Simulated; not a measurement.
# interstitial N in Be: molecular dynamics, part 2 of 2

The plan is to see whether the interstitial stays in its void or moves on. The start is relaxed first. Runs: 300 steps of 1 fs under a Langevin thermostat at 600 K; 300 steps of 1 fs at constant energy, with velocities drawn for 840 K. The host cell (hcp) has 16 atoms; the extra atom is the last.

DFT PBE, plane waves, PAW, scalar-relativistic, no spin polarisation.

## Step 6: Positions and forces

Extended XYZ, with forces in eV/Å:

```xyz
17
Lattice="-2.290 -3.966 0.000 3.435 -1.983 0.000 0.000 0.000 7.177" Properties=species:S:1:pos:R:3:forces:R:3 pbc="T T T" time_fs=50.0 T=824 dE=1.0833
Be   -0.140   -3.922   -0.043    0.686   -0.282    0.369
Be   -0.038   -2.545    1.682   -0.617   -0.157    0.276
Be    0.034   -4.113    3.531   -0.524    0.855    0.205
Be   -0.002   -2.758    5.415   -0.354    0.560   -0.682
Be   -1.269   -2.039    0.023   -0.106    0.900   -0.122
Be    2.119   -2.541    1.663    0.626    0.016   -0.049
Be   -1.309   -1.982    3.586   -1.981   -0.763   -2.064
Be    2.171   -2.634    5.316   -0.599    0.744    1.256
Be    0.866   -1.932   -0.026    1.251    0.423    0.233
Be    1.166   -0.451    1.668   -1.013   -0.805    0.588
Be    0.954   -1.806    3.401    0.174   -0.245    0.183
Be    1.016   -0.683    5.429   -0.195    0.033   -0.709
Be   -0.018    0.130    0.029   -1.085   -0.611   -0.210
Be    1.004   -4.485    1.786    0.709   -0.413   -0.673
Be   -0.018    0.172    3.548   -0.025   -1.533   -0.177
Be    0.944   -4.615    5.389   -0.281    0.126    0.395
N    -0.244   -1.380    4.413    3.333    1.152    1.181
17
Lattice="-2.290 -3.966 0.000 3.435 -1.983 0.000 0.000 0.000 7.177" Properties=species:S:1:pos:R:3:forces:R:3 pbc="T T T" time_fs=100.0 T=736 dE=1.2752
Be   -0.159   -3.767   -0.154   -0.240   -0.438    0.476
Be   -0.132   -2.684    1.627    0.297    0.491    0.242
Be   -0.078   -4.019    3.407   -0.582    0.714   -0.024
Be   -0.040   -2.592    5.241   -0.234    0.863    0.027
Be   -1.458   -1.892    0.011    0.935    0.019   -1.091
Be    2.344   -2.686    1.541   -0.866    0.633    0.581
Be   -1.508   -1.817    3.347   -0.015   -0.629   -0.139
Be    2.234   -2.559    5.470   -1.774    0.952    0.991
Be    1.110   -1.826    0.055   -0.738   -0.211   -1.137
Be    0.910   -0.586    1.647    1.104    0.449    0.026
Be    0.859   -1.763    3.441   -0.376   -0.183    0.020
Be    0.954   -0.368    5.231   -0.034   -0.921    0.245
Be   -0.141    0.223   -0.157    0.210   -0.721    0.619
Be    0.946   -4.662    1.561   -0.411    0.579    0.948
Be   -0.187    0.184    3.526    0.370    0.393   -1.355
Be    0.844   -4.447    5.337   -0.082   -0.116   -0.274
N    -0.421   -1.177    4.325    2.436   -1.873   -0.154
17
Lattice="-2.290 -3.966 0.000 3.435 -1.983 0.000 0.000 0.000 7.177" Properties=species:S:1:pos:R:3:forces:R:3 pbc="T T T" time_fs=150.0 T=593 dE=1.6582
Be   -0.192   -4.006   -0.157    0.281    0.838    1.215
Be   -0.060   -2.649    1.625   -1.131    0.096   -1.056
Be   -0.011   -3.806    3.363   -0.042   -1.340    0.462
Be   -0.209   -2.473    5.285   -0.048   -0.611    0.377
Be   -1.325   -2.007   -0.003    0.283    0.729   -0.834
Be    2.116   -2.510    1.597   -0.046   -0.898   -1.208
Be   -1.448   -2.162    3.458    1.248    0.898   -0.217
Be    1.967   -2.661    5.021    1.286    0.350    0.557
Be    0.969   -1.810   -0.052    0.039   -1.515   -1.130
Be    0.990   -0.680    1.560    0.077    1.316    0.289
Be    0.938   -1.885    3.189   -0.097    0.179    0.936
Be    1.064   -0.492    5.324   -0.906   -0.439   -1.379
Be   -0.068   -0.011   -0.111   -1.018    0.692   -0.142
Be    0.965   -4.507    1.562    0.148   -0.693    0.646
Be   -0.339    0.107    3.190    0.499   -0.248    1.441
Be    0.896   -4.450    5.431   -0.036   -0.473   -1.307
N    -0.135   -1.239    4.186   -0.538    1.119    1.351
17
Lattice="-2.290 -3.966 0.000 3.435 -1.983 0.000 0.000 0.000 7.177" Properties=species:S:1:pos:R:3:forces:R:3 pbc="T T T" time_fs=200.0 T=487 dE=1.2958
Be   -0.172   -3.946   -0.369   -0.416   -0.186    1.249
Be   -0.337   -2.626    1.476    0.885   -0.775   -1.067
Be   -0.183   -4.055    3.198    0.582    0.243   -0.012
Be   -0.138   -2.609    4.995   -0.526   -0.680    0.902
Be   -1.382   -2.193   -0.279   -0.512    0.616   -0.297
Be    1.874   -2.701    1.335    0.481   -0.296    0.341
Be   -1.336   -1.975    3.038   -0.173   -0.201    1.606
Be    2.110   -2.571    5.327   -0.451   -1.036   -1.545
Be    0.765   -1.946   -0.322    0.296    0.019    0.463
Be    0.960   -0.775    1.457   -0.494    0.626   -0.353
Be    0.950   -2.178    3.300   -0.874    1.472   -0.229
Be    0.905   -0.487    5.050   -0.040   -0.494    0.476
Be   -0.407   -0.080   -0.254    1.313    0.905    0.922
Be    0.911   -4.761    1.476   -0.238    0.284   -0.570
Be   -0.206    0.134    3.314   -0.185   -0.386   -0.502
Be    0.756   -4.537    5.149    0.297    0.070   -0.670
N    -0.293   -1.253    4.153    0.054   -0.182   -0.714
17
Lattice="-2.290 -3.966 0.000 3.435 -1.983 0.000 0.000 0.000 7.177" Properties=species:S:1:pos:R:3:forces:R:3 pbc="T T T" time_fs=250.0 T=457 dE=1.4373
Be   -0.448   -4.120   -0.448    0.616    0.034    1.262
Be   -0.362   -2.718    1.458    0.011   -0.752   -0.734
Be   -0.239   -4.048    3.102    0.113   -0.315    0.097
Be   -0.264   -2.768    5.222   -0.305    0.578   -1.198
Be   -1.491   -2.203   -0.200   -0.151    0.157   -0.978
Be    2.127   -2.810    1.367   -1.227   -0.231    0.364
Be   -1.404   -2.058    3.281   -0.986   -0.347   -0.424
Be    2.058   -2.884    5.264   -1.240    0.229   -0.826
Be    0.819   -2.100   -0.197   -0.034   -0.260   -0.409
Be    0.761   -0.564    1.258    0.641   -0.777    0.825
Be    0.718   -1.984    2.942    0.614   -0.026    1.002
Be    0.765   -0.693    5.108    1.177    0.525    0.178
Be   -0.429   -0.313   -0.356    0.750    1.597    0.632
Be    0.761   -4.770    1.322   -0.493    0.520    0.135
Be   -0.358   -0.130    3.023   -0.040    1.012    1.041
Be    0.615   -4.578    5.021    0.482   -0.665    0.030
N    -0.274   -1.344    4.182    0.073   -1.276   -0.997
17
Lattice="-2.290 -3.966 0.000 3.435 -1.983 0.000 0.000 0.000 7.177" Properties=species:S:1:pos:R:3:forces:R:3 pbc="T T T" time_fs=300.0 T=640 dE=1.0377
Be   -0.522   -4.183   -0.264   -0.067    0.285   -0.748
Be   -0.474   -2.799    1.321   -0.239   -0.423    0.612
Be   -0.316   -4.079    3.238    0.106   -0.579   -0.996
Be   -0.565   -2.859    4.984   -0.077    0.512    0.709
Be   -1.666   -2.221   -0.348   -0.662    0.105   -0.283
Be    1.784   -2.885    1.308   -0.264    0.318    0.491
Be   -1.541   -2.094    3.202   -0.920   -0.551   -0.853
Be    1.875   -2.861    5.011    0.268   -0.162    0.374
Be    0.384   -1.994   -0.396    1.376   -0.873    0.168
Be    0.714   -0.915    1.391   -0.168    0.776   -0.130
Be    0.762   -2.220    3.119   -0.071    0.188   -0.615
Be    0.738   -0.715    4.899    0.338   -0.045    1.402
Be   -0.672   -0.216   -0.296    0.777    1.161   -0.490
Be    0.694   -4.780    1.425   -0.210   -0.428    0.131
Be   -0.567   -0.015    3.306    0.231   -0.156   -0.799
Be    0.531   -4.596    5.083    0.198   -0.766    0.139
N    -0.313   -1.503    4.034   -0.616    0.638    0.888
```

Reading of run 1. Against a set 600 K the second half averages 605 K with a spread of 88 K (in equilibrium 17 atoms would scatter by about 119 K, over a far longer run). No atom gets farther than 0.35 Å from its start, with the drift of the whole removed, against a typical distance of 2.1 Å between sites at the start. The interstitial N17 strays up to 0.26 Å from where this run began and ends 0.20 Å from it (the host's drift taken out), so it has kept its site.

## Step 7: Run 2

300 steps of 1 fs at constant energy, with velocities drawn for 840 K, starting from the last frame of an earlier run, with new velocities.

input.yaml reads:

```yaml
accuracy: low
crystal:
  lattice:
    - [-2.29, -3.966396, 0.0]
    - [3.435, -1.983198, 0.0]
    - [0.0, 0.0, 7.17686]
  atoms:
    - { symbol: Be, position: [0.84793725, 0.41339246, -0.03683464] }
    - { symbol: Be, position: [0.58102384, 0.24930697, 0.1840692] }
    - { symbol: Be, position: [0.80588189, 0.44517416, 0.45114535] }
    - { symbol: Be, position: [0.60219644, 0.23712898, 0.69437999] }
    - { symbol: Be, position: [0.60181355, -0.08391352, -0.04854076] }
    - { symbol: Be, position: [0.3506937, 0.75312408, 0.18218485] }
    - { symbol: Be, position: [0.56407516, -0.07254061, 0.44621228] }
    - { symbol: Be, position: [0.33635332, 0.76996367, 0.69827743] }
    - { symbol: Be, position: [0.33518912, 0.33520423, -0.05513567] }
    - { symbol: Be, position: [0.09517264, 0.27124555, 0.19376639] }
    - { symbol: Be, position: [0.33666652, 0.44627288, 0.43457477] }
    - { symbol: Be, position: [0.05454063, 0.25118589, 0.6826628] }
    - { symbol: Be, position: [0.11425073, -0.11958339, -0.04123889] }
    - { symbol: Be, position: [0.82816951, 0.75417576, 0.1985873] }
    - { symbol: Be, position: [0.06476222, -0.12175171, 0.46064616] }
    - { symbol: Be, position: [0.81108956, 0.69540307, 0.70826709] }
    - { symbol: "N", position: [0.31844371, 0.12120123, 0.56210342] }
basis:
  ecutwfc: 420.0
kpoints:
  mp_grid: { grid: [3, 3, 2] }
hamiltonian:
  xc: pbe
scf:
  occupations: { method: fermi_dirac, width: 0.05 }
  lower_state_search: "off"
md:
  timestep: 1
  n_steps: 300
  ensemble: nve
  temperature: 840.0
  initial_velocities: maxwell_boltzmann
  seed: 665889
```

Started as:

```console
$ dft run input.yaml --threads 1 --pin off --max-ram 3072MiB --backend cpu --events-out ev --progress --plain --runs-dir out
```

Standard output, cut to the lines that bear on the results:

```text
Warning: md: disabling space-group detection — thermal motion breaks the input geometry's symmetry, so no spatial operation reduces the k-mesh or symmetrises the density; time reversal is kept, so that k and −k are solved as one point where they differ and the mesh holds both, and exact [...]
Warning: RAYON_NUM_THREADS=1 ignored (pool sized by the plan → 1); use --threads N
[...]
Pseudopotentials: kind: paw
Pseudopotential: Be, paw, valence charge 2, recommended cutoff 420 eV (normal), Be.paw
Pseudopotential: N, paw, valence charge 5, recommended cutoff 420 eV (normal), N.paw
[...]
md step    14: t =    14.00 fs  T =   559.8 K  F+E_penalty+E_count = -1865.33423428 eV  E_kin = 1.157795 eV  conserved = -1864.17643929 eV  (3 SCF iters)
[...]
md step    21: t =    21.00 fs  T =   661.8 K  F+E_penalty+E_count = -1865.54632316 eV  E_kin = 1.368659 eV  conserved = -1864.17766457 eV  (3 SCF iters)
[...]
md step    27: t =    27.00 fs  T =   702.6 K  F+E_penalty+E_count = -1865.63061227 eV  E_kin = 1.453137 eV  conserved = -1864.17747576 eV  (3 SCF iters)
md step    28: t =    28.00 fs  T =   702.2 K  F+E_penalty+E_count = -1865.62958164 eV  E_kin = 1.452177 eV  conserved = -1864.17740503 eV  (3 SCF iters)
```

## Step 8: More of the same log: dynamics from the last frame of the run before

Output, continued, cut to the lines that bear on the results:

```text
md step    29: t =    29.00 fs  T =   700.8 K  F+E_penalty+E_count = -1865.62679060 eV  E_kin = 1.449458 eV  conserved = -1864.17733237 eV  (3 SCF iters)
[...]
md step    43: t =    43.00 fs  T =   734.1 K  F+E_penalty+E_count = -1865.69638006 eV  E_kin = 1.518204 eV  conserved = -1864.17817562 eV  (3 SCF iters)
[...]
  atom   5  Be    -0.66472051     0.36149172    -1.01051137
  atom   6  Be    -0.46796876     0.01444789     0.13115466
  atom   7  Be    -1.32951481    -0.27062051    -0.03853488
  atom   8  Be     0.57354262    -1.28379392     0.77818102
[...]
--- Band table (eV; the first three rows and the last of 10) ---
[...]
--- MD trajectory: 300 steps, t = 0.0 → 300.0 fs ---
  final state: T = 872.5 K   F+E_penalty+E_count = -1865.98364034 eV   E_kin = 1.804448 eV
  conserved energy: peak-to-peak 3.135e-3 eV (1.844e-4 eV/atom) over 300.0 fs
```

Run time: 12 min. Hardware: 1 thread of Arm Neoverse V1, shared host; peak memory 0.34 GiB.

## Step 9: What the atoms did

One step in 16; energies are changes from step 0; msd is the mean square displacement from the start, the centre of mass held:

| time (fs) | T (K) | potential energy change (meV/atom) | total energy change (meV/atom) | msd N (Å²) | msd Be (Å²) |
| --- | --- | --- | --- | --- | --- |
| 0.0 | 840 | 0.0 | 0.00 | 0.000 | 0.000 |
| 16.0 | 576 | 32.2 | 0.09 | 0.014 | 0.039 |
| 32.0 | 697 | 17.5 | 0.07 | 0.049 | 0.078 |
| 48.0 | 620 | 26.8 | 0.05 | 0.130 | 0.084 |
| 64.0 | 695 | 17.7 | 0.05 | 0.121 | 0.064 |
| 80.0 | 647 | 23.6 | 0.07 | 0.151 | 0.043 |
| 96.0 | 720 | 14.6 | 0.02 | 0.068 | 0.036 |
| 112.0 | 663 | 21.6 | 0.02 | 0.051 | 0.034 |
| 128.0 | 851 | -1.4 | -0.03 | 0.044 | 0.046 |
| 144.0 | 433 | 49.6 | 0.13 | 0.031 | 0.064 |
| 160.0 | 820 | 2.4 | 0.01 | 0.009 | 0.039 |
| 176.0 | 590 | 30.5 | 0.06 | 0.026 | 0.037 |
| 192.0 | 691 | 18.1 | 0.02 | 0.019 | 0.044 |
| 208.0 | 737 | 12.5 | 0.00 | 0.077 | 0.048 |
| 224.0 | 729 | 13.5 | 0.02 | 0.117 | 0.049 |
| 240.0 | 607 | 28.4 | 0.06 | 0.131 | 0.056 |
| 256.0 | 668 | 21.0 | 0.04 | 0.141 | 0.049 |
| 272.0 | 685 | 18.9 | 0.06 | 0.037 | 0.041 |
| 288.0 | 594 | 30.1 | 0.10 | 0.047 | 0.031 |
| 300.0 | 872 | -4.0 | -0.05 | 0.068 | 0.040 |

time (fs), T (K) and a bar:
```
      0.0        840 ############################
     13.0        562 ########
     26.0        702 ##################
     39.0        733 ####################
     52.0        509 #####
     65.0        728 ####################
     78.0        706 ##################
     91.0        643 ##############
    104.0        745 #####################
    117.0        538 #######
    130.0        875 ##############################
    143.0        440 
    157.0        806 #########################
    170.0        681 #################
    183.0        584 ##########
    196.0        669 ################
    209.0        738 #####################
    222.0        695 ##################
    235.0        659 ###############
    248.0        648 ##############
    261.0        640 ##############
    274.0        708 ##################
    287.0        614 ############
    300.0        872 ##############################
```

Maxima of the velocity power spectrum (cm⁻¹, relative height; resolution about 220 cm⁻¹): 530 (100).

## Step 10: Snapshots as a file

Positions (Å) and forces (eV/Å):

```xyz
17
Lattice="-2.290 -3.966 0.000 3.435 -1.983 0.000 0.000 0.000 7.177" Properties=species:S:1:pos:R:3:forces:R:3 pbc="T T T" time_fs=50.0 T=558 dE=0.5839
Be   -0.426   -4.030   -0.307   -0.337   -0.221   -1.947
Be   -0.365   -2.873    1.223   -0.350    0.878    1.801
Be   -0.407   -4.085    3.060   -0.489   -1.263    0.182
Be   -0.249   -2.955    4.976   -1.094    0.636    0.223
Be   -1.438   -2.060   -0.258   -0.995   -0.230   -0.738
Be    1.869   -2.873    1.449   -0.052    0.457   -0.436
Be   -1.794   -2.099    3.251   -0.051   -0.423   -0.371
Be    1.767   -2.690    5.089    0.623   -0.764    0.505
Be    0.894   -1.995   -0.216   -0.358   -0.745   -0.758
Be    0.555   -0.721    1.375    1.123   -0.198   -0.022
Be    0.507   -2.179    3.059    0.075    1.231    0.482
Be    0.596   -0.934    5.091    0.127    0.918   -0.306
Be   -0.349   -0.180   -0.385   -0.561    0.938    0.357
Be    0.515   -4.717    1.237    1.159   -1.149    1.142
Be   -0.383   -0.181    3.102   -0.597    0.348    0.835
Be    0.370   -4.810    4.984    0.838    0.000    0.183
N    -0.637   -1.535    4.199    0.940   -0.414   -1.133
17
Lattice="-2.290 -3.966 0.000 3.435 -1.983 0.000 0.000 0.000 7.177" Properties=species:S:1:pos:R:3:forces:R:3 pbc="T T T" time_fs=100.0 T=733 dE=0.2223
Be   -0.437   -4.163   -0.192   -0.182   -0.363   -1.850
Be   -0.369   -2.850    1.219   -0.759    0.404    2.297
Be   -0.216   -4.095    3.154   -0.871   -0.673   -0.077
Be   -0.599   -2.714    5.050    0.249   -0.794   -0.110
Be   -1.727   -2.189   -0.202    0.793    0.282   -2.009
Be    1.731   -2.799    1.267    0.640   -0.076    0.699
Be   -1.657   -2.262    3.080    1.211    0.606    0.675
Be    1.818   -2.755    5.232    0.152   -0.449   -1.216
Be    0.484   -2.232   -0.396    1.083    0.921   -0.103
Be    0.813   -0.895    1.277   -0.966    0.060    1.121
Be    0.654   -2.115    3.124   -0.199    0.238   -0.049
Be    0.616   -0.776    5.048    0.652    0.107    0.115
Be   -0.531   -0.147   -0.340    0.500    0.074    0.416
Be    0.854   -4.865    1.365   -1.209   -0.332    0.698
Be   -0.523   -0.084    3.076   -0.004   -0.322    0.304
Be    0.567   -4.638    5.196   -0.298   -0.123   -0.571
N    -0.519   -1.410    4.049   -0.794    0.437   -0.338
17
Lattice="-2.290 -3.966 0.000 3.435 -1.983 0.000 0.000 0.000 7.177" Properties=species:S:1:pos:R:3:forces:R:3 pbc="T T T" time_fs=150.0 T=572 dE=0.5545
Be   -0.437   -3.937   -0.376   -0.439   -1.822   -0.106
Be   -0.647   -2.841    1.320    0.785    0.489    0.831
Be   -0.564   -4.269    3.213    1.102    0.684   -0.507
Be   -0.378   -2.807    5.079   -0.045   -0.296   -0.084
Be   -1.715   -2.300   -0.369    0.658    1.266   -0.213
Be    1.792   -2.902    1.316    0.503    0.422    0.491
Be   -1.778   -2.156    3.086    0.789    0.285    0.370
Be    1.843   -2.872    5.003    0.406    0.408    0.370
Be    0.725   -2.298   -0.244   -0.152    1.615   -0.602
Be    0.668   -0.701    1.352   -0.778   -0.785   -0.096
Be    0.685   -2.190    3.095   -0.887    0.186   -0.028
Be    0.798   -0.599    5.121   -0.581   -1.175   -0.150
Be   -0.503   -0.097   -0.400   -0.487   -0.465    0.501
Be    0.480   -4.711    1.286    0.592   -0.502    0.718
Be   -0.551   -0.072    3.294    0.151   -0.750   -0.941
Be    0.799   -4.694    4.973   -2.167    0.171    0.506
N    -0.351   -1.494    4.183    0.551    0.270   -1.059
17
Lattice="-2.290 -3.966 0.000 3.435 -1.983 0.000 0.000 0.000 7.177" Properties=species:S:1:pos:R:3:forces:R:3 pbc="T T T" time_fs=200.0 T=657 dE=0.3805
Be   -0.533   -4.054   -0.291    0.619   -1.057   -0.350
Be   -0.486   -2.841    1.318    0.431    0.694    0.771
Be   -0.285   -4.278    3.156   -0.412    0.935   -0.322
Be   -0.632   -2.958    5.095    0.645    1.322   -0.535
Be   -1.798   -2.048   -0.321    1.027    0.173   -0.722
Be    1.711   -2.691    1.310    0.872   -0.081    0.460
Be   -1.735   -2.247    3.132    1.373    1.024    0.614
Be    1.732   -2.843    5.073    1.038   -0.422   -0.433
Be    0.544   -2.120   -0.324    0.280    0.750   -0.296
Be    0.673   -0.770    1.438    0.065   -0.092   -0.607
Be    0.797   -1.970    3.168   -0.677   -1.109   -0.447
Be    0.739   -0.772    4.971   -0.906   -0.996    0.501
Be   -0.326   -0.004   -0.346   -1.120   -0.869    0.010
Be    0.913   -4.721    1.381   -2.077   -0.564    0.006
Be   -0.448   -0.105    3.228    0.064   -0.933   -0.646
Be    0.546   -4.890    4.973   -0.279    1.217    0.798
N    -0.476   -1.581    4.048   -0.942    0.006    1.199
17
Lattice="-2.290 -3.966 0.000 3.435 -1.983 0.000 0.000 0.000 7.177" Properties=species:S:1:pos:R:3:forces:R:3 pbc="T T T" time_fs=250.0 T=668 dE=0.3557
Be   -0.591   -4.114   -0.293    1.171   -1.012   -0.996
Be   -0.337   -3.018    1.315   -0.506    1.197    1.036
Be   -0.430   -4.160    3.112    0.314    0.072    0.072
Be   -0.429   -2.747    5.043   -0.106   -0.270   -0.173
Be   -1.564   -2.318   -0.186   -0.123    1.333   -1.602
Be    1.860   -2.956    1.376    0.175    0.813   -0.108
Be   -1.681   -2.120    3.210   -0.593   -0.436   -0.398
Be    1.937   -2.784    5.244   -1.413   -0.108    0.091
Be    0.711   -2.170   -0.274   -0.273    0.018   -0.465
Be    0.606   -0.799    1.385    0.804   -0.663   -0.263
Be    0.444   -2.151    3.034    0.399    0.726    0.837
Be    0.705   -0.830    5.005   -0.015    0.041    0.092
Be   -0.444   -0.136   -0.261   -0.425   -0.403   -0.713
Be    0.749   -4.855    1.375   -0.692    0.400   -0.223
Be   -0.455    0.051    3.002   -0.181   -1.078    1.262
Be    0.534   -4.732    4.931    0.115    0.577    1.071
N    -0.607   -1.241    4.011    1.349   -1.206    0.480
17
Lattice="-2.290 -3.966 0.000 3.435 -1.983 0.000 0.000 0.000 7.177" Properties=species:S:1:pos:R:3:forces:R:3 pbc="T T T" time_fs=300.0 T=872 dE=-0.0681
Be   -0.518   -4.131   -0.274    0.312    0.072   -0.280
Be   -0.518   -2.588    1.279    0.574   -1.215    0.855
Be   -0.355   -4.128    3.181   -0.064   -0.647   -0.132
Be   -0.524   -3.010    5.179    0.003    1.015   -0.726
Be   -1.644   -2.152   -0.280   -0.665    0.361   -1.010
Be    1.826   -2.740    1.326   -0.468    0.014    0.131
Be   -1.529   -2.113    3.093   -1.329   -0.271   -0.038
Be    1.776   -2.671    4.837    0.574   -1.284    0.778
Be    0.635   -2.071   -0.402    0.341   -0.427    0.787
Be    0.676   -0.658    1.433    0.056   -0.541   -0.204
Be    0.619   -2.176    3.072    0.571    0.542   -0.483
Be    0.671   -0.823    5.100   -0.168    0.383   -0.333
Be   -0.462   -0.160   -0.343   -0.173    0.262   -0.125
Be    0.594   -4.795    1.393    0.531    0.500   -0.171
Be   -0.447   -0.214    3.161   -0.088    0.482    0.254
Be    0.559   -4.767    4.963   -0.079    0.126    0.755
N    -0.443   -1.654    4.204    0.074    0.627   -0.059
```

Reading of run 2. The temperature starts at 840 K and averages 679 K in the second half, where it ranges from 559 to 872 K. The total energy strays from its start by at most 0.13 meV/atom, 0.2 % of the mean kinetic energy, so a step of 1 fs is short enough over this time. The farthest move is 0.55 Å, against a mean nearest distance of 2.0 Å at the start: no atom has changed site so far. The interstitial N17 strays up to 0.43 Å from where this run began and ends 0.29 Å from it (the host's drift taken out), so it has kept its site.

## Step 11: Outcome

The summary covers parts 1 to 2.

```
                                    quantity                                    value
                     relaxation of the start                  3 moves, 0.575 eV lower
                               run 1: length                        300 steps of 1 fs
     run 1: temperature, first and last step                            565 and 640 K
             run 1: temperature, second half            mean 605 K, from 423 to 889 K
        run 1: potential energy, second half  +74 meV/atom from this run's first step
run 1: mean square displacement, second half                     N 0.023, Be 0.023 Å²
                               run 2: length                        300 steps of 1 fs
     run 2: temperature, first and last step                            840 and 872 K
             run 2: temperature, second half            mean 679 K, from 559 to 872 K
        run 2: potential energy, second half  +20 meV/atom from this run's first step
   run 2: largest change of the total energy                            0.13 meV/atom
run 2: mean square displacement, second half                     N 0.067, Be 0.044 Å²
```

What this shows: Mean temperatures of the second halves: 605 K, 679 K. In the last run: the interstitial N17 strays up to 0.43 Å from where this run began and ends 0.29 Å from it (the host's drift taken out), so it has kept its site. 300 fs on 17 atoms is far too short and small for converged averages. The cell holds an odd number of electrons and spin is off, so an unpaired electron is smeared over both spins. The settings are cheap ones for dynamics (low accuracy level or one k-point).
